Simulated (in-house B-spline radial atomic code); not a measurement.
**Cn¹³⁺: excited configurations**

Wanted: excitation energies of Cn¹³⁺ as differences of total energies (ΔSCF).

Program: in-house B-spline radial atomic code version 1. Level of theory: Dirac-Hartree-Fock, average of configuration, Fermi nucleus, basis-set limit. These are calculated values, not measurements, unless marked.

## 1. Starting point

```
element       : copernicium (Z = 112)
charge        : +13
electrons     : 99
configuration : [Rn] 5f13
Hamiltonian   : Dirac-Coulomb
nucleus       : Fermi, rms radius 6.072 fm
```

Outer shells as boxes (Hund's rule):

[Rn] 5f13
```
[Rn] core
5f [↑↓][↑↓][↑↓][↑↓][↑↓][↑↓][↑ ]
```

The boxes draw the filling by Hund's rule, which heavy ions in jj coupling don't follow; these runs average over all states of the configuration.

The configuration is taken from the isoelectronic series, and need not be the lowest at this charge.

Settings of the run:

```ini
Z = 112
electrons = 99.0
configuration = [Rn] 5f13
hamiltonian = dirac
method = hf
spin_polarised = False
nucleus = fermi
rms_radius = 6.071585889341805
mass_number = 285
atomic_mass = 285.177227
speed_of_light = 137.035999084
```

From the earlier run of the reference: total energy -47281.932014 hartree. Levels, eight at most:

```
orbital  occupation  energy (eV)  <r> (bohr)
  5p3/2           4      -712.02      0.5448
  5d3/2           4      -543.35      0.5760
  5d5/2           6      -511.83      0.6001
  6s1/2           2      -365.78      0.9031
  6p1/2           2      -319.06      0.9450
  5f5/2     5.57143      -309.89      0.6777
  5f7/2     7.42857      -303.11      0.6917
  6p3/2           4      -263.09       1.108
```

## 2. Run with [Xe] 4f14 5d9 5f13 6s2 6p6 10g1

The settings differ from step 1 so:

```diff
@@ -2,3 +2,3 @@
 electrons = 99.0
-configuration = [Rn] 5f13
+configuration = [Xe] 4f14 5d9 5f13 6s2 6p6 10g1
 hamiltonian = dirac
```

The program writes no log. Results of the run, from its result record (rounded, main fields):

```text
{
  "status": "converged",
  "iterations": 10,
  "energy [hartree]": {"total": -47263.924384, "kinetic": 67396.4468551, "nuclear": -129928.35046, "coulomb": 15931.2674355, "exact_exchange": -663.288214739},
  "breit [hartree]": {"gaunt": 88.6685, "retardation": -8.966528, "frequency_dependence": -2.553306},
  "qed [hartree]": {"uehling": -30.982, "wichmann_kroll": 1.95764},
  "recoil [hartree]": 0.043912,
  "orbitals [hartree, bohr; first row names the columns]": [
    ["name", "occ", "eps", "<r>"],
    ["1s1/2", 2.0, -7080.5639, 0.009823],
    ["2s1/2", 2.0, -1454.634, 0.040266],
    ["2p1/2", 2.0, -1415.4808, 0.031272],
    ["2p3/2", 4.0, -1016.8568, 0.044628],
    ["3s1/2", 2.0, -400.48607, 0.10673],
    ["3p1/2", 2.0, -381.66232, 0.098719],
    ["3p3/2", 4.0, -284.64929, 0.12243],
    ["3d3/2", 4.0, -255.55624, 0.10449],
    ["3d5/2", 6.0, -239.06375, 0.11094],
    ["4s1/2", 2.0, -123.00197, 0.22916],
    ["4p1/2", 2.0, -113.78946, 0.22475],
    ["4p3/2", 4.0, -85.906154, 0.26712],
    ["4d3/2", 4.0, -71.600403, 0.25897],
    ["4d5/2", 6.0, -67.070829, 0.2704],
    ["5s1/2", 2.0, -39.368049, 0.45481],
    ["5p1/2", 2.0, -35.157436, 0.46234],
    ["5p3/2", 4.0, -27.166585, 0.5428],
    ["4f5/2", 6.0, -48.36399, 0.24962],
    ["4f7/2", 8.0, -47.048094, 0.25492],
    ["5d3/2", 3.6, -20.999898, 0.57265],
    ["5d5/2", 5.4, -19.830114, 0.59608],
    ["5f5/2", 5.5714, -12.335285, 0.66861],
    ["5f7/2", 7.4286, -12.078361, 0.68185],
    ["6s1/2", 2.0, -14.267041, 0.8928],
    ["6p1/2", 2.0, -12.520322, 0.93219],
    ["6p3/2", 4.0, -10.378596, 1.0887],
    ["10g7/2", 0.44444, -1.1183809, 8.6384],
    ["10g9/2", 0.55556, -1.1172402, 8.6477]
  ],
  "sum_r [bohr^k]": {"-1": 1160.965, "1": 45.22169, "2": 108.7467},
  "energy_minus_base [hartree]": 18.0076302
}
```

It took 3.5 s on 1 thread, shared host.

energy_minus_base is the energy less that of the reference run.

## 3. Configuration [Xe] 4f14 5d10 5f13 6s2 6p5 6g1

The settings differ from step 2 so:

```diff
@@ -2,3 +2,3 @@
 electrons = 99.0
-configuration = [Xe] 4f14 5d9 5f13 6s2 6p6 10g1
+configuration = [Xe] 4f14 5d10 5f13 6s2 6p5 6g1
 hamiltonian = dirac
```

Results of the run:

```text
{
  "status": "converged",
  "iterations": 10,
  "energy [hartree]": {"total": -47274.8989216, "kinetic": 67403.2563655, "nuclear": -130017.944128, "coulomb": 16004.908454, "exact_exchange": -665.119613086},
  "breit [hartree]": {"gaunt": 88.66705, "retardation": -8.966957, "frequency_dependence": -2.551763},
  "qed [hartree]": {"uehling": -30.97922, "wichmann_kroll": 1.957444},
  "recoil [hartree]": 0.04389858,
  "orbitals [hartree, bohr; first row names the columns]": [
    ["name", "occ", "eps", "<r>"],
    ["1s1/2", 2.0, -7079.7317, 0.009823],
    ["2s1/2", 2.0, -1453.7688, 0.040266],
    ["2p1/2", 2.0, -1414.6179, 0.031272],
    ["2p3/2", 4.0, -1015.992, 0.044628],
    ["3s1/2", 2.0, -399.64806, 0.10673],
    ["3p1/2", 2.0, -380.82018, 0.098723],
    ["3p3/2", 4.0, -283.81533, 0.12244],
    ["3d3/2", 4.0, -254.71977, 0.10449],
    ["3d5/2", 6.0, -238.22937, 0.11094],
    ["4s1/2", 2.0, -122.19216, 0.22918],
    ["4p1/2", 2.0, -112.98048, 0.22478],
    ["4p3/2", 4.0, -85.102274, 0.26719],
    ["4d3/2", 4.0, -70.806255, 0.25877],
    ["4d5/2", 6.0, -66.278542, 0.27018],
    ["5s1/2", 2.0, -38.650762, 0.45578],
    ["5p1/2", 2.0, -34.462661, 0.46389],
    ["5p3/2", 4.0, -26.52614, 0.54541],
    ["4f5/2", 6.0, -47.561829, 0.24975],
    ["4f7/2", 8.0, -46.246636, 0.25505],
    ["5d3/2", 4.0, -20.330236, 0.57536],
    ["5d5/2", 6.0, -19.173224, 0.59942],
    ["5f5/2", 5.5714, -11.745872, 0.67547],
    ["5f7/2", 7.4286, -11.497629, 0.68927],
    ["6s1/2", 2.0, -13.704535, 0.89866],
    ["6p1/2", 1.6667, -12.025996, 0.93991],
    ["6p3/2", 3.3333, -9.9488845, 1.0992],
    ["6g7/2", 0.44444, -3.3013286, 2.3304],
    ["6g9/2", 0.55556, -3.2957122, 2.3376]
  ],
  "sum_r [bohr^k]": {"-1": 1161.765, "1": 38.66206, "2": 30.16373},
  "energy_minus_base [hartree]": 7.03309266
}
```

It took 1.9 s on 1 thread, shared host.

Radial density 4πr²n(r) and radial functions P(r) = rR(r):

```
r (bohr)      4πr²n    5f7/2    6p3/2    6g9/2
 0.00139      100.3   0.0000   0.0064   0.0000
 0.00220      143.9   0.0000   0.0141   0.0000
 0.00348      185.1   0.0000   0.0302   0.0000
 0.00549      204.0   0.0001   0.0616   0.0000
 0.00866      188.3   0.0003   0.1168   0.0000
  0.0137      169.5   0.0016   0.1960   0.0000
  0.0216      201.8   0.0077   0.2608   0.0000
  0.0341      224.2   0.0335   0.2033   0.0002
  0.0538      187.7   0.1236  -0.0802   0.0016
  0.0850      230.0   0.3563  -0.3534   0.0087
   0.134      170.1   0.6949  -0.0070   0.0387
   0.212      180.7   0.6712   0.4853   0.1303
   0.335      89.57  -0.2617  -0.2830   0.3127
   0.528      72.86  -1.2799  -0.5233   0.5109
   0.834      34.46  -1.0823   0.8804   0.5217
    1.32      6.333  -0.3324   0.9659   0.0957
    2.08     0.5393  -0.0280   0.1808  -0.6347
    3.28     0.2783  -0.0002   0.0041  -0.5287
    5.18   0.003222   0.0000   0.0000  -0.0571
    8.18  1.136e-07   0.0000   0.0000  -0.0003
```

On the record's full grid the radial density has clear maxima near r = 0.0055, 0.034, 0.085, 0.21 bohr.

X-ray form factor of the spherical density:

| sinθ/λ (1/Å) | f (electrons) |
| --- | --- |
| 0 | 99.000 |
| 0.1 | 96.899 |
| 0.2 | 91.649 |
| 0.3 | 84.785 |
| 0.4 | 77.194 |
| 0.6 | 62.849 |
| 0.8 | 52.108 |
| 1 | 44.568 |
| 1.4 | 34.715 |
| 1.8 | 27.874 |
| 2.5 | 19.245 |
| 4 | 11.997 |
| 6 | 7.458 |

## 4. Configuration [Xe] 4f14 5d9 5f13 6s2 6p6 7p1

The settings differ from step 3 so:

```diff
@@ -2,3 +2,3 @@
 electrons = 99.0
-configuration = [Xe] 4f14 5d10 5f13 6s2 6p5 6g1
+configuration = [Xe] 4f14 5d9 5f13 6s2 6p6 7p1
 hamiltonian = dirac
```

Results of the run:

```text
{
  "status": "converged",
  "iterations": 9,
  "energy [hartree]": {"total": -47268.3688956, "kinetic": 67401.8324965, "nuclear": -129979.497731, "coulomb": 15972.7179877, "exact_exchange": -663.421648632},
  "breit [hartree]": {"gaunt": 88.67587, "retardation": -8.967582, "frequency_dependence": -2.553659},
  "qed [hartree]": {"uehling": -30.98224, "wichmann_kroll": 1.957662},
  "recoil [hartree]": 0.04391571,
  "orbitals [hartree, bohr; first row names the columns]": [
    ["name", "occ", "eps", "<r>"],
    ["1s1/2", 2.0, -7080.1114, 0.009823],
    ["2s1/2", 2.0, -1454.192, 0.040266],
    ["2p1/2", 2.0, -1415.0371, 0.031272],
    ["2p3/2", 4.0, -1016.4163, 0.044628],
    ["3s1/2", 2.0, -400.05339, 0.10673],
    ["3p1/2", 2.0, -381.22931, 0.098719],
    ["3p3/2", 4.0, -284.21791, 0.12243],
    ["3d3/2", 4.0, -255.12301, 0.10449],
    ["3d5/2", 6.0, -238.63102, 0.11094],
    ["4s1/2", 2.0, -122.57651, 0.22916],
    ["4p1/2", 2.0, -113.3641, 0.22475],
    ["4p3/2", 4.0, -85.482362, 0.26712],
    ["4d3/2", 4.0, -71.175324, 0.25898],
    ["4d5/2", 6.0, -66.646129, 0.27041],
    ["5s1/2", 2.0, -38.951606, 0.45483],
    ["5p1/2", 2.0, -34.741313, 0.46235],
    ["5p3/2", 4.0, -26.752546, 0.54287],
    ["4f5/2", 6.0, -47.93822, 0.24964],
    ["4f7/2", 8.0, -46.622463, 0.25494],
    ["5d3/2", 3.6, -20.585581, 0.57285],
    ["5d5/2", 5.4, -19.416306, 0.59632],
    ["5f5/2", 5.5714, -11.924128, 0.6693],
    ["5f7/2", 7.4286, -11.667537, 0.68261],
    ["6s1/2", 2.0, -13.872915, 0.89347],
    ["6p1/2", 2.0, -12.128975, 0.93318],
    ["6p3/2", 4.0, -9.9964549, 1.0916],
    ["7p1/2", 0.33333, -6.0023281, 1.7485],
    ["7p3/2", 0.66667, -5.3448354, 1.9658]
  ],
  "sum_r [bohr^k]": {"-1": 1161.422, "1": 38.49876, "2": 28.23825},
  "energy_minus_base [hartree]": 13.5631186
}
```

It took 1.6 s on 1 thread, shared host.

## 5. [Rn] 5f12 6f1

The settings differ from step 4 so:

```diff
@@ -2,3 +2,3 @@
 electrons = 99.0
-configuration = [Xe] 4f14 5d9 5f13 6s2 6p6 7p1
+configuration = [Rn] 5f12 6f1
 hamiltonian = dirac
```

Results of the run:

```text
{
  "status": "converged",
  "iterations": 10,
  "energy [hartree]": {"total": -47276.0134666, "kinetic": 67408.996892, "nuclear": -130011.771814, "coulomb": 15991.2354571, "exact_exchange": -664.474001593},
  "breit [hartree]": {"gaunt": 88.69567, "retardation": -8.970961, "frequency_dependence": -2.553373},
  "qed [hartree]": {"uehling": -30.98098, "wichmann_kroll": 1.957577},
  "recoil [hartree]": 0.04390331,
  "orbitals [hartree, bohr; first row names the columns]": [
    ["name", "occ", "eps", "<r>"],
    ["1s1/2", 2.0, -7079.81, 0.009823],
    ["2s1/2", 2.0, -1453.9001, 0.040267],
    ["2p1/2", 2.0, -1414.7391, 0.031272],
    ["2p3/2", 4.0, -1016.1304, 0.044629],
    ["3s1/2", 2.0, -399.82697, 0.10673],
    ["3p1/2", 2.0, -380.99654, 0.098725],
    ["3p3/2", 4.0, -283.99689, 0.12244],
    ["3d3/2", 4.0, -254.89373, 0.10449],
    ["3d5/2", 6.0, -238.40591, 0.11095],
    ["4s1/2", 2.0, -122.37825, 0.22917],
    ["4p1/2", 2.0, -113.16702, 0.22476],
    ["4p3/2", 4.0, -85.285913, 0.26715],
    ["4d3/2", 4.0, -70.985912, 0.25875],
    ["4d5/2", 6.0, -66.45763, 0.27014],
    ["5s1/2", 2.0, -38.813192, 0.45525],
    ["5p1/2", 2.0, -34.619129, 0.46286],
    ["5p3/2", 4.0, -26.651737, 0.5434],
    ["4f5/2", 6.0, -47.738227, 0.24971],
    ["4f7/2", 8.0, -46.422946, 0.25502],
    ["5d3/2", 4.0, -20.424923, 0.57376],
    ["5d5/2", 6.0, -19.257291, 0.59741],
    ["6s1/2", 2.0, -13.774516, 0.89544],
    ["6p1/2", 2.0, -12.03517, 0.93569],
    ["6p3/2", 4.0, -9.9173807, 1.095],
    ["5f5/2", 5.1429, -11.830403, 0.67052],
    ["5f7/2", 6.8571, -11.576448, 0.68392],
    ["6f5/2", 0.42857, -5.2440532, 1.63],
    ["6f7/2", 0.57143, -5.2072313, 1.6465]
  ],
  "sum_r [bohr^k]": {"-1": 1161.71, "1": 38.20536, "2": 27.2204},
  "energy_minus_base [hartree]": 5.9185476
}
```

Run time: 1.6 s. Hardware: 1 thread, shared host.

## 6. Run with [Xe] 4f14 5d9 5f13 6s2 6p6 8p1

The settings differ from step 5 so:

```diff
@@ -2,3 +2,3 @@
 electrons = 99.0
-configuration = [Rn] 5f12 6f1
+configuration = [Xe] 4f14 5d9 5f13 6s2 6p6 8p1
 hamiltonian = dirac
```

Results of the run:

```text
{
  "status": "converged",
  "iterations": 9,
  "energy [hartree]": {"total": -47266.3789427, "kinetic": 67399.3909382, "nuclear": -129957.234015, "coulomb": 15954.8013001, "exact_exchange": -663.337165585},
  "breit [hartree]": {"gaunt": 88.67245, "retardation": -8.967101, "frequency_dependence": -2.553504},
  "qed [hartree]": {"uehling": -30.98213, "wichmann_kroll": 1.957651},
  "recoil [hartree]": 0.04391454,
  "orbitals [hartree, bohr; first row names the columns]": [
    ["name", "occ", "eps", "<r>"],
    ["1s1/2", 2.0, -7080.3082, 0.009823],
    ["2s1/2", 2.0, -1454.3838, 0.040266],
    ["2p1/2", 2.0, -1415.2297, 0.031272],
    ["2p3/2", 4.0, -1016.6074, 0.044628],
    ["3s1/2", 2.0, -400.24114, 0.10673],
    ["3p1/2", 2.0, -381.41713, 0.098719],
    ["3p3/2", 4.0, -284.40516, 0.12243],
    ["3d3/2", 4.0, -255.311, 0.10449],
    ["3d5/2", 6.0, -238.81883, 0.11094],
    ["4s1/2", 2.0, -122.76153, 0.22916],
    ["4p1/2", 2.0, -113.54899, 0.22475],
    ["4p3/2", 4.0, -85.666636, 0.26712],
    ["4d3/2", 4.0, -71.360142, 0.25898],
    ["4d5/2", 6.0, -66.830797, 0.2704],
    ["5s1/2", 2.0, -39.131895, 0.45481],
    ["5p1/2", 2.0, -34.921302, 0.46234],
    ["5p3/2", 4.0, -26.931094, 0.54282],
    ["4f5/2", 6.0, -48.123292, 0.24963],
    ["4f7/2", 8.0, -46.807491, 0.25493],
    ["5d3/2", 3.6, -20.763977, 0.57271],
    ["5d5/2", 5.4, -19.594354, 0.59616],
    ["5f5/2", 5.5714, -12.100211, 0.66885],
    ["5f7/2", 7.4286, -11.843407, 0.68212],
    ["6s1/2", 2.0, -14.03826, 0.89302],
    ["6p1/2", 2.0, -12.292321, 0.93248],
    ["6p3/2", 4.0, -10.153865, 1.0895],
    ["8p1/2", 0.33333, -3.7914936, 2.755],
    ["8p3/2", 0.66667, -3.4631314, 3.018]
  ],
  "sum_r [bohr^k]": {"-1": 1161.223, "1": 39.51692, "2": 33.7569},
  "energy_minus_base [hartree]": 15.5530715
}
```

Wall time 1.6 s (1 thread, shared host).

## 7. Energies above the reference

| net move | configuration | energy above the reference (eV) | largest <r> (bohr) |
| --- | --- | --- | --- |
| 5f → 6f | [Rn] 5f12 6f1 | 161.05 | 1.65 |
| 6p → 6g | [Xe] 4f14 5d10 5f13 6s2 6p5 6g1 | 191.38 | 2.34 |
| 5d → 7p | [Xe] 4f14 5d9 5f13 6s2 6p6 7p1 | 369.07 | 1.97 |
| 5d → 8p | [Xe] 4f14 5d9 5f13 6s2 6p6 8p1 | 423.22 | 3.02 |
| 5d → 10g | [Xe] 4f14 5d9 5f13 6s2 6p6 10g1 | 490.01 | 8.65 |

Quantum defects of the promoted electron, δ = n − ζ/√(−2ε) with ζ = 14 and ε its orbital energy in hartree:

| promotion | δ |
| --- | --- |
| 5d → 7p | 2.803 |
| 5d → 8p | 2.763 |
| 5d → 10g | 0.636 |

What this shows: The energies run from 161.05 eV (5f → 6f) to 490.01 eV (5d → 10g). 3 of them lie more than 2 % above the ionisation threshold that Koopmans' theorem gives (263.09 eV), where such states can decay by emitting an electron. Two partly filled shells share a symmetry and can mix in the average, which may lower the energy, for: 5f → 6f. These are averages over configurations, without correlation, not spectroscopic levels.
